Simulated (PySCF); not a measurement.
# C8H8Te: NMR shieldings, spin-spin couplings

Aim: compute the NMR shieldings, spin-spin couplings of C8H8Te (`C=C[Te]c1ccccc1`).

Programs: PySCF 2.14.0, with routines of our own; each step states its level. All values are computed. Atoms count from 0.

### Step 1. The starting structure

17 atoms, charge 0, multiplicity 1; geometry from: GFN2-xTB.

### Step 2. Geometry optimisation at PBE0-D3(BJ)/def2-SVP

What the job is given:

```
{"job": {"xc": "PBE0", "basis": "def2-SVP", "d3": "d3bj", "grid": 1, "maxiter": 30, "shake": 0.01, "kind": "geom"}, "charge": 0, "multiplicity": 1}
C      2.625970    -0.391800    -0.684750
C      2.801450    -1.088170     0.397250
Te     1.335420    -1.673030     1.814520
C     -0.187340    -0.474400     1.018430
C     -0.060780     0.885900     0.872600
C     -1.085520     1.671620     0.364670
C     -2.271560     1.076580     0.003110
C     -2.436110    -0.280890     0.151470
C     -1.424440    -1.056480     0.680830
H      3.410500    -0.127240    -1.351440
H      1.623990     0.010760    -0.946850
H      3.794660    -1.459490     0.649470
H      0.845580     1.365030     1.167860
H     -0.961160     2.735630     0.262190
H     -3.086320     1.671960    -0.397160
H     -3.386210    -0.736910    -0.116240
H     -1.554650    -2.117230     0.773670
```

Launch:

```console
$ OMP_NUM_THREADS=1 python heavy_run.py task.json out
```

One launch serves the whole session: the jobs run in the order shown.

Output:

```text
step   0  E = -577.06632246  max force = 0.040594
step   1  E = -577.07274958  max force = 0.006066
step   2  E = -577.07301048  max force = 0.001920
step   3  E = -577.07302909  max force = 0.002908
step   4  E = -577.07315286  max force = 0.001271
step   5  E = -577.07317960  max force = 0.001574
step   6  E = -577.07323551  max force = 0.000989
step   7  E = -577.07328100  max force = 0.000875
step   8  E = -577.07331865  max force = 0.000444
step   9  E = -577.07333999  max force = 0.000713
step  10  E = -577.07333985  max force = 0.001106
step  11  E = -577.07334884  max force = 0.000392
optimisation converged
```

Wall time 6.6 min (1 thread of Intel Xeon Platinum 8259CL at 2.50GHz, shared host); peak memory 0.78 GiB.

The steps of the relaxation:

| step | energy from step 0 (eV) | largest force component (eV/Å) |
| --- | --- | --- |
| 0 | 0.0000 | 2.0874 |
| 1 | -0.1749 | 0.3119 |
| 2 | -0.1820 | 0.0987 |
| 3 | -0.1825 | 0.1495 |
| 4 | -0.1859 | 0.0654 |
| 5 | -0.1866 | 0.0809 |
| 6 | -0.1881 | 0.0509 |
| 7 | -0.1894 | 0.0450 |
| 8 | -0.1904 | 0.0228 |
| 9 | -0.1910 | 0.0367 |
| 10 | -0.1910 | 0.0569 |
| 11 | -0.1912 | 0.0202 |

Distances of close pairs at the start and the end, largest changes first:

| bond | before (Å) | after (Å) | change (Å) |
| --- | --- | --- | --- |
| C0–C1 | 1.299 | 1.333 | +0.034 |
| C0–H9 | 1.063 | 1.095 | +0.032 |
| Te2–C3 | 2.095 | 2.125 | +0.030 |
| C4–H12 | 1.067 | 1.092 | +0.025 |
| C3–C4 | 1.374 | 1.399 | +0.025 |
| C8–H16 | 1.073 | 1.092 | +0.020 |
| C5–C6 | 1.375 | 1.394 | +0.019 |
| C6–C7 | 1.375 | 1.394 | +0.019 |

The final coordinates are the input of the step that follows.

| at the end point | value |
| --- | --- |
| point group (found at 0.08 Å tolerance) | Cs |
| rotational constants (GHz, main isotopes) | 2.005, 0.615, 0.564 |
| dipole moment (D) | 1.26 |

### Step 3. NMR shieldings: PBE/pcJ-1 Te:dyall-v2z, non-relativistic

What the job is given:

```
{"job": {"kind": "hnmr", "xc": "PBE", "basis": {"default": "pcJ-1", "Te": "dyall-v2z"}, "rel": "nr"}, "charge": 0, "multiplicity": 1}
C      2.408224    -0.778957    -0.795645
C      2.733279    -1.290639     0.391207
Te     1.533912    -1.300130     2.127259
C     -0.100815    -0.285606     1.224783
C     -0.157722     1.111821     1.242511
C     -1.221273     1.773852     0.629521
C     -2.229959     1.046042    -0.000428
C     -2.175862    -0.347003    -0.017878
C     -1.114256    -1.013765     0.593558
H      3.113146    -0.830728    -1.631528
H      1.444604    -0.295365    -0.982574
H      3.704733    -1.770757     0.554770
H      0.633277     1.683064     1.733495
H     -1.260477     2.865855     0.645046
H     -3.062256     1.567006    -0.479860
H     -2.964297    -0.921081    -0.510916
H     -1.070998    -2.105046     0.576495
```

With the program's defaults for keys left out, this is: PBE/pcJ-1 Te:dyall-v2z GIAO NMR shielding, non-relativistic, Gaussian nuclei, gas phase.

Output:

```text
non-relativistic SCF
coarse grid: 69248 points
cycle   1  E = -6922.5999747921  dE = -2.172e+02  |g| = 9.173e+00  |ddm| = 4.740e+00
cycle   2  E = -6922.2900408468  dE =  3.099e-01  |g| = 3.116e+00  |ddm| = 2.352e+00
cycle   3  E = -6920.9155878150  dE =  1.374e+00  |g| = 2.820e+00  |ddm| = 4.199e+00
cycle   4  E = -6922.5462399073  dE = -1.631e+00  |g| = 1.101e+00  |ddm| = 3.951e+00
cycle   5  E = -6922.9576940646  dE = -4.115e-01  |g| = 2.289e-01  |ddm| = 1.538e+00
cycle   6  E = -6922.9514737379  dE =  6.220e-03  |g| = 2.691e-01  |ddm| = 6.232e-01
cycle   7  E = -6922.9698030062  dE = -1.833e-02  |g| = 1.035e-01  |ddm| = 3.778e-01
cycle   8  E = -6922.9727055911  dE = -2.903e-03  |g| = 1.462e-02  |ddm| = 1.062e-01
cycle   9  E = -6922.9727609438  dE = -5.535e-05  |g| = 6.566e-03  |ddm| = 2.077e-02
cycle  10  E = -6922.9727703091  dE = -9.365e-06  |g| = 2.722e-03  |ddm| = 7.552e-03
final grid: 146688 points
cycle  11  E = -6922.9730489246  dE =  1.092e-05  |g| = 6.894e-03  |ddm| = 9.583e-03
cycle  12  E = -6922.9729640268  dE =  8.490e-05  |g| = 1.863e-02  |ddm| = 2.171e-02
cycle  13  E = -6922.9730616586  dE = -9.763e-05  |g| = 1.360e-03  |ddm| = 1.634e-02
cycle  14  E = -6922.9730621223  dE = -4.637e-07  |g| = 1.941e-04  |ddm| = 1.339e-03
cycle  15  E = -6922.9730621258  dE = -3.443e-09  |g| = 1.506e-04  |ddm| = 3.768e-04
cycle  16  E = -6922.9730621314  dE = -5.673e-09  |g| = 5.660e-05  |ddm| = 2.053e-04
converged SCF energy = -6922.9730621314
check of the scalar solution
cycle   1  E = -6922.9730621315  dE = -6.923e+03  |FDS-SDF| = 5.660e-05
cycle   2  E = -6922.9730621259  dE =  5.555e-09  |FDS-SDF| = 1.519e-04
cycle   3  E = -6922.9730621322  dE = -6.303e-09  |FDS-SDF| = 1.443e-05
converged, E = -6922.9730621322

Field gradients (au) and densities at the nuclei (bohr^-3)
atom        Vxx        Vyy        Vzz        centre      nuclear mean
  0 C     -0.0572    -0.1485     0.2057        125.592        125.590
  1 C      0.0840     0.1634    -0.2474        125.661        125.659
  2 Te     1.7324     6.3076    -8.0400      98285.198      97934.986
  3 C      0.0590     0.1721    -0.2311        125.620        125.618
  4 C     -0.1258    -0.1594     0.2852        125.614        125.612
  5 C     -0.1091    -0.1643     0.2734        125.597        125.594
  6 C     -0.1161    -0.1735     0.2896        125.597        125.595
  7 C     -0.1089    -0.1646     0.2735        125.597        125.594
  8 C     -0.1259    -0.1595     0.2854        125.615        125.612
  9 H     -0.1392    -0.1591     0.2983          0.476          0.476
 10 H     -0.1359    -0.1573     0.2931          0.475          0.475
 11 H     -0.1349    -0.1583     0.2932          0.475          0.475
 12 H     -0.1362    -0.1574     0.2936          0.480          0.480
 13 H     -0.1375    -0.1585     0.2960          0.481          0.481
 14 H     -0.1381    -0.1581     0.2961          0.481          0.481
 15 H     -0.1375    -0.1585     0.2960          0.481          0.481
 16 H     -0.1361    -0.1574     0.2935          0.480          0.480

Core orbital energies (eV)
atom   shell        mean    spread
  2 Te 1s       -30394.172   0.000
  2 Te 2s        -4547.690   0.000
  2 Te 3s         -901.929   0.000
  2 Te 4s         -151.249   0.000
  2 Te 5s          -15.797   0.000
  2 Te 2p        -4267.424   0.060
  2 Te 3p         -784.806   0.158
  2 Te 4p         -110.945   0.410
  2 Te 3d         -567.267   0.121
  2 Te 4d          -42.908   0.416

Shielding tensors (ppm)
atom      isotropic    diamagn.    paramagn.     s11        s22        s33       span
  0 C        54.09      255.70     -201.60     -57.30      58.63     160.95     218.25
  1 C        36.31      256.02     -219.71     -63.75      31.65     141.03     204.77
  2 Te     2184.27     5367.96    -3183.69    1158.98    2389.49    3004.34    1845.36
  3 C        42.51      257.30     -214.79     -52.61      28.80     151.33     203.94
  4 C        31.39      251.09     -219.70     -75.77      30.18     139.76     215.53
  5 C        44.81      253.66     -208.84     -63.73      34.18     163.99     227.72
  6 C        45.17      253.52     -208.35     -64.61      28.64     171.49     236.10
  7 C        44.81      253.67     -208.87     -63.79      34.23     163.98     227.77
  8 C        31.30      251.15     -219.85     -75.92      30.33     139.48     215.40
  9 H        25.45       28.86       -3.41      22.11      24.04      30.18       8.07
 10 H        26.57       32.61       -6.05      22.92      24.23      32.54       9.62
 11 H        24.67       28.35       -3.68      22.15      22.18      29.67       7.53
 12 H        23.35       30.92       -7.57      17.95      21.49      30.61      12.66
 13 H        23.79       29.59       -5.81      20.45      24.18      26.73       6.27
 14 H        23.83       29.10       -5.27      20.80      24.59      26.11       5.31
 15 H        23.79       29.69       -5.90      20.46      24.18      26.72       6.26
 16 H        23.35       30.98       -7.63      17.93      21.49      30.62      12.69
```

Wall time 2.2 min (1 thread of Intel Xeon Platinum 8259CL at 2.50GHz, shared host); peak memory 1.8 GiB.

### Step 4. Spin-spin couplings: PBE/pcJ-1 Te:dyall-v2z, non-relativistic

Settings changed since step 3:

```diff
@@ -1,2 +1,2 @@
-{"job": {"kind": "hnmr", "xc": "PBE", "basis": {"default": "pcJ-1", "Te": "dyall-v2z"}, "rel": "nr"}, "charge": 0, "multiplicity": 1}
+{"job": {"kind": "hj", "xc": "PBE", "basis": {"default": "pcJ-1", "Te": "dyall-v2z"}, "rel": "nr", "atoms": [2]}, "charge": 0, "multiplicity": 1}
 C      2.408224    -0.778957    -0.795645
```

Method: PBE/pcJ-1 Te:dyall-v2z indirect spin-spin coupling, non-relativistic, Gaussian nuclei, gas phase.

Output:

```text
non-relativistic SCF
coarse grid: 69248 points
cycle   1  E = -6922.5999747921  dE = -2.172e+02  |g| = 9.173e+00  |ddm| = 4.740e+00
cycle   2  E = -6922.2900408468  dE =  3.099e-01  |g| = 3.116e+00  |ddm| = 2.352e+00
cycle   3  E = -6920.9155878150  dE =  1.374e+00  |g| = 2.820e+00  |ddm| = 4.199e+00
cycle   4  E = -6922.5462399073  dE = -1.631e+00  |g| = 1.101e+00  |ddm| = 3.951e+00
cycle   5  E = -6922.9576940646  dE = -4.115e-01  |g| = 2.289e-01  |ddm| = 1.538e+00
cycle   6  E = -6922.9514737379  dE =  6.220e-03  |g| = 2.691e-01  |ddm| = 6.232e-01
cycle   7  E = -6922.9698030062  dE = -1.833e-02  |g| = 1.035e-01  |ddm| = 3.778e-01
cycle   8  E = -6922.9727055911  dE = -2.903e-03  |g| = 1.462e-02  |ddm| = 1.062e-01
cycle   9  E = -6922.9727609438  dE = -5.535e-05  |g| = 6.566e-03  |ddm| = 2.077e-02
cycle  10  E = -6922.9727703091  dE = -9.365e-06  |g| = 2.722e-03  |ddm| = 7.552e-03
final grid: 146688 points
cycle  11  E = -6922.9730489246  dE =  1.092e-05  |g| = 6.894e-03  |ddm| = 9.583e-03
cycle  12  E = -6922.9729640268  dE =  8.490e-05  |g| = 1.863e-02  |ddm| = 2.171e-02
cycle  13  E = -6922.9730616586  dE = -9.763e-05  |g| = 1.360e-03  |ddm| = 1.634e-02
cycle  14  E = -6922.9730621223  dE = -4.637e-07  |g| = 1.941e-04  |ddm| = 1.339e-03
cycle  15  E = -6922.9730621258  dE = -3.443e-09  |g| = 1.506e-04  |ddm| = 3.768e-04
cycle  16  E = -6922.9730621314  dE = -5.673e-09  |g| = 5.660e-05  |ddm| = 2.053e-04
converged SCF energy = -6922.9730621314
two-component SCF
cycle   1  E = -6922.9730621315  dE = -6.923e+03  |FDS-SDF| = 5.660e-05
cycle   2  E = -6922.9730621259  dE =  5.544e-09  |FDS-SDF| = 1.519e-04
cycle   3  E = -6922.9730621322  dE = -6.277e-09  |FDS-SDF| = 1.443e-05
converged, E = -6922.9730621322

Indirect spin-spin couplings
  i        j     bonds      J/Hz   K/1e19 T2/J   anisotropy/Hz
  2 125Te   0  13C    2       23.07      -24.00        88.0
  2 125Te   1  13C    1      287.91     -299.56      -357.6
  2 125Te   3  13C    1      256.73     -267.12      -347.3
  2 125Te   4  13C    2      -19.14       19.92       -38.3
  2 125Te   5  13C    3       -1.22        1.27       -30.9
  2 125Te   6  13C    4       -1.19        1.24        -7.1
  2 125Te   7  13C    3       -1.41        1.47       -30.9
  2 125Te   8  13C    2      -19.86       20.66       -38.4
  2 125Te   9   1H    3      -19.55        5.11       -87.2
  2 125Te  10   1H    3      -21.04        5.51       -41.3
  2 125Te  11   1H    2     -125.06       32.73        28.0
  2 125Te  12   1H    3       -6.15        1.61       -20.2
  2 125Te  13   1H    4       -1.66        0.43        -8.4
  2 125Te  14   1H    5       -1.56        0.41        -3.2
  2 125Te  15   1H    4       -1.67        0.44        -8.3
  2 125Te  16   1H    3       -6.39        1.67       -20.3
```

It took 1.9 min on 1 thread of Intel Xeon Platinum 8259CL at 2.50GHz, shared host; peak memory 1.8 GiB.

### Step 5. NMR shieldings: PBE/pcJ-1 Te:dyall-v2z, spin-free

Settings changed since step 4:

```diff
@@ -1,2 +1,2 @@
-{"job": {"kind": "hj", "xc": "PBE", "basis": {"default": "pcJ-1", "Te": "dyall-v2z"}, "rel": "nr", "atoms": [2]}, "charge": 0, "multiplicity": 1}
+{"job": {"kind": "hnmr", "xc": "PBE", "basis": {"default": "pcJ-1", "Te": "dyall-v2z"}, "rel": "sf"}, "charge": 0, "multiplicity": 1}
 C      2.408224    -0.778957    -0.795645
```

Method: PBE/pcJ-1 Te:dyall-v2z GIAO NMR shielding, spin-free X2C, Gaussian nuclei, gas phase.

Output:

```text
spin-free SCF
coarse grid: 69248 points
cycle   1  E = -7102.6452000382  dE =  6.713e-01  |g| = 6.355e-01  |ddm| = 4.178e+00
cycle   2  E = -7102.4554692268  dE =  1.897e-01  |g| = 9.957e-01  |ddm| = 1.518e+00
cycle   3  E = -7102.7329827386  dE = -2.775e-01  |g| = 2.005e-01  |ddm| = 1.249e+00
cycle   4  E = -7102.7405053744  dE = -7.523e-03  |g| = 1.337e-01  |ddm| = 3.912e-01
cycle   5  E = -7102.7441730059  dE = -3.668e-03  |g| = 5.647e-02  |ddm| = 1.317e-01
cycle   6  E = -7102.7449944262  dE = -8.214e-04  |g| = 1.137e-02  |ddm| = 6.441e-02
cycle   7  E = -7102.7450218670  dE = -2.744e-05  |g| = 4.673e-03  |ddm| = 1.690e-02
cycle   8  E = -7102.7450270085  dE = -5.142e-06  |g| = 1.747e-03  |ddm| = 5.910e-03
final grid: 146688 points
cycle   9  E = -7102.7459931492  dE =  3.365e-07  |g| = 6.902e-03  |ddm| = 7.871e-03
cycle  10  E = -7102.7459403509  dE =  5.280e-05  |g| = 1.433e-02  |ddm| = 1.846e-02
cycle  11  E = -7102.7459987735  dE = -5.842e-05  |g| = 2.453e-03  |ddm| = 1.580e-02
cycle  12  E = -7102.7460001740  dE = -1.400e-06  |g| = 1.030e-03  |ddm| = 2.732e-03
cycle  13  E = -7102.7460004879  dE = -3.140e-07  |g| = 1.398e-04  |ddm| = 1.128e-03
cycle  14  E = -7102.7460004924  dE = -4.466e-09  |g| = 5.302e-05  |ddm| = 1.736e-04
converged SCF energy = -7102.7460004924
check of the scalar solution
cycle   1  E = -7102.7460004925  dE = -7.103e+03  |FDS-SDF| = 5.302e-05
cycle   2  E = -7102.7460004879  dE =  4.591e-09  |FDS-SDF| = 1.395e-04
cycle   3  E = -7102.7460004932  dE = -5.290e-09  |FDS-SDF| = 1.464e-05
converged, E = -7102.7460004932

Field gradients (au) and densities at the nuclei (bohr^-3)
atom        Vxx        Vyy        Vzz        centre      nuclear mean
  0 C     -0.0541    -0.1479     0.2020        126.172        126.169
  1 C      0.0909     0.1609    -0.2517        126.248        126.246
  2 Te     2.3422     7.0920    -9.4342     224972.557     218149.132
  3 C      0.0633     0.1712    -0.2345        126.207        126.205
  4 C     -0.1258    -0.1574     0.2833        126.194        126.192
  5 C     -0.1083    -0.1639     0.2722        126.177        126.175
  6 C     -0.1149    -0.1727     0.2876        126.177        126.175
  7 C     -0.1082    -0.1642     0.2723        126.177        126.175
  8 C     -0.1260    -0.1575     0.2835        126.194        126.192
  9 H     -0.1391    -0.1592     0.2984          0.476          0.476
 10 H     -0.1359    -0.1573     0.2932          0.475          0.475
 11 H     -0.1351    -0.1582     0.2933          0.475          0.475
 12 H     -0.1364    -0.1573     0.2937          0.480          0.480
 13 H     -0.1374    -0.1585     0.2959          0.481          0.481
 14 H     -0.1380    -0.1581     0.2961          0.481          0.481
 15 H     -0.1374    -0.1584     0.2959          0.481          0.481
 16 H     -0.1363    -0.1573     0.2936          0.480          0.480
without picture change
  2 Te                         -10.2396                    486164.954

Core orbital energies (eV)
atom   shell        mean    spread
  2 Te 1s       -31565.391   0.000
  2 Te 2s        -4840.195   0.000
  2 Te 3s         -962.745   0.000
  2 Te 4s         -163.309   0.000
  2 Te 5s          -16.375   0.000
  2 Te 2p        -4348.172   0.060
  2 Te 3p         -802.408   0.161
  2 Te 4p         -113.551   0.416
  2 Te 3d         -558.428   0.126
  2 Te 4d          -40.840   0.441

vertical triplet (scalar unrestricted SCF): 3.226 eV

Shielding tensors (ppm)
atom      isotropic    diamagn.    paramagn.     s11        s22        s33       span
  0 C        54.99      255.87     -200.87     -56.04      61.13     159.89     215.92
  1 C        31.91      255.89     -223.98     -68.32      28.20     135.84     204.17
  2 Te     1987.03     5419.67    -3432.64     907.78    2272.54    2780.77    1872.99
  3 C        38.74      257.34     -218.60     -53.86      22.93     147.16     201.02
  4 C        31.95      251.25     -219.31     -74.35      30.51     139.69     214.03
  5 C        44.90      253.78     -208.88     -63.46      34.53     163.63     227.09
  6 C        45.37      253.59     -208.22     -64.35      29.06     171.39     235.74
  7 C        44.89      253.80     -208.91     -63.53      34.58     163.61     227.14
  8 C        31.86      251.31     -219.44     -74.49      30.66     139.42     213.90
  9 H        25.45       28.86       -3.41      22.12      24.07      30.16       8.03
 10 H        26.59       32.72       -6.13      22.97      24.33      32.46       9.49
 11 H        24.50       28.25       -3.75      21.87      22.27      29.38       7.51
 12 H        23.37       30.94       -7.57      18.02      21.56      30.52      12.50
 13 H        23.79       29.61       -5.82      20.47      24.20      26.71       6.24
 14 H        23.84       29.12       -5.27      20.82      24.60      26.11       5.30
 15 H        23.79       29.70       -5.91      20.47      24.20      26.70       6.23
 16 H        23.36       30.99       -7.63      18.00      21.57      30.53      12.53
```

It took 4.7 min on 1 thread of Intel Xeon Platinum 8259CL at 2.50GHz, shared host; peak memory 1.9 GiB.

### Step 6. Shieldings side by side

| run | Te2 | C1 | C3 | C0 | C8 | C4 | C6 | time |
| --- | --- | --- | --- | --- | --- | --- | --- | --- |
| step 3, PBE/pcJ-1 Te:dyall-v2z, non-relativistic | 2184.3 | 36.3 | 42.5 | 54.1 | 31.3 | 31.4 | 45.2 | 2.2 min |
| step 5, PBE/pcJ-1 Te:dyall-v2z, spin-free | 1987.0 | 31.9 | 38.7 | 55.0 | 31.9 | 31.9 | 45.4 | 4.7 min |

### Step 7. What came out

| quantity | value |
| --- | --- |
| point group | Cs |
| rotational constants (main isotopes) | 2.01, 0.61, 0.56 GHz |
| shieldings (step 3, PBE/pcJ-1 Te:dyall-v2z, non-relativistic) | C0 54.1, C1 36.3, Te2 2184.3, C3 42.5, C4 31.4, C5 44.8, C6 45.2, C7 44.8, C8 31.3 ppm |
| largest reduced coupling (step 4, PBE/pcJ-1 Te:dyall-v2z, non-relativistic) | Te2–C1: J = 287.9 Hz, K = -300·10¹⁹ T²/J |
| shieldings (step 5, PBE/pcJ-1 Te:dyall-v2z, spin-free) | C0 55.0, C1 31.9, Te2 1987.0, C3 38.7, C4 31.9, C5 44.9, C6 45.4, C7 44.9, C8 31.9 ppm |

The optimisation took 11 steps and gained 0.191 eV; among the close pairs (by a distance rule), C0–C1 changed most, from 1.299 to 1.333 Å. In step 3, Te2 has the widest tensor, 1845 ppm. Couplings to heavy atoms from non-relativistic runs lack large relativistic terms. Te2 moves most between the runs, by 197 ppm; the labels say what changes from run to run. No run holds spin-orbit coupling, which is large for shieldings at and beside heavy atoms.
